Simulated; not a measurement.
# NaHfS3: the cost of one run

Method: DFT PBE+D3(BJ), scalar-relativistic, plane waves, PAW.

1 further run of the same task is left out (set aside as unsound or not needed).

## Step 1: The starting structure

It takes space group P2_1/m (No. 11, monoclinic). The conventional cell has a = 5.053 Å, b = 3.581 Å, c = 8.897 Å, α = 90.00°, β = 97.06°, γ = 90.00°. Hf (site symmetry m) has 8 S at 2.58 to 2.68 Å as nearest neighbours. S (site symmetry m) is surrounded by 1 S at 2.10 Å and 2 Hf at 2.59 Å. S (site symmetry m) is surrounded by 4 Hf at 2.58 to 2.68 Å.

As a file:

```
Hf S
1.0
     5.05313    0.00000    0.02651
     0.00000    3.58131    0.00000
    -1.13995    0.00000    8.82396
Hf S
2 6
Direct
  0.28391 0.75000 0.65644
  0.71609 0.25000 0.34356
  0.88202 0.75000 0.16624
  0.11798 0.25000 0.83376
  0.23787 0.25000 0.44551
  0.76213 0.75000 0.55449
  0.53191 0.25000 0.82998
  0.46809 0.75000 0.17002
```

It goes back to an entry of the Materials Project.

It is the result of an earlier relaxation at this level (volume 19.97 Å³/atom; gap on the mesh: 1.03 eV).

Reference energy of this cell: -36867.3003 eV (8 atoms, 6×6×4 mesh, zero smearing).

## Step 2: Case: 2 Na put on empty site 1 in one host cell

The empty site lies 2.35 Å from the nearest host atom; the cell of 1 host cell is widened for the start only if the site is tight.

The cell holds 2 Hf, 6 S, 2 Na: a = 5.535 Å, b = 3.923 Å, c = 9.745 Å, α = 90.00°, β = 97.06°, γ = 90.00°.

## Step 3: A first look at the start

File input.yaml:

```yaml
crystal:
  lattice:
    - [5.5346383382, 0.0, 0.0290334129]
    - [0.0, 3.9225680217, 0.0]
    - [-1.2485797028, 0.0, 9.6647808119]
  atoms:
    - { symbol: Hf, position: [0.2839054477, 0.75, 0.6564412563] }
    - { symbol: Hf, position: [0.7160945523, 0.25, 0.3435587437] }
    - { symbol: S, position: [0.8820226448, 0.75, 0.1662382149] }
    - { symbol: S, position: [0.1179773552, 0.25, 0.8337617851] }
    - { symbol: S, position: [0.2378667489, 0.25, 0.4455148069] }
    - { symbol: S, position: [0.7621332511, 0.75, 0.5544851931] }
    - { symbol: S, position: [0.5319070666, 0.25, 0.8299792021] }
    - { symbol: S, position: [0.4680929334, 0.75, 0.1700207979] }
    - { symbol: Na, position: [0.1666666667, 0.25, 0.1] }
    - { symbol: Na, position: [0.8333333333, 0.75, 0.9] }
basis:
  ecutwfc: 420
kpoints:
  mp_grid: { grid: [4, 6, 2] }
hamiltonian:
  xc: pbe
  dispersion: d3bj
scf:
  occupations: { method: gaussian, width: 0.1 }
output:
  forces: true
  stress: true
  eigenvalues: true
```

The run is started by

```bash
dft run input.yaml --threads 2 --pin off --max-ram 5120MiB --backend cpu --events-out ev --progress --plain --runs-dir out
```

Q: Estimate wall time and peak memory on 2 threads of Arm Neoverse V1, shared host.

About 9.1 s, with a peak of 0.61 GiB.
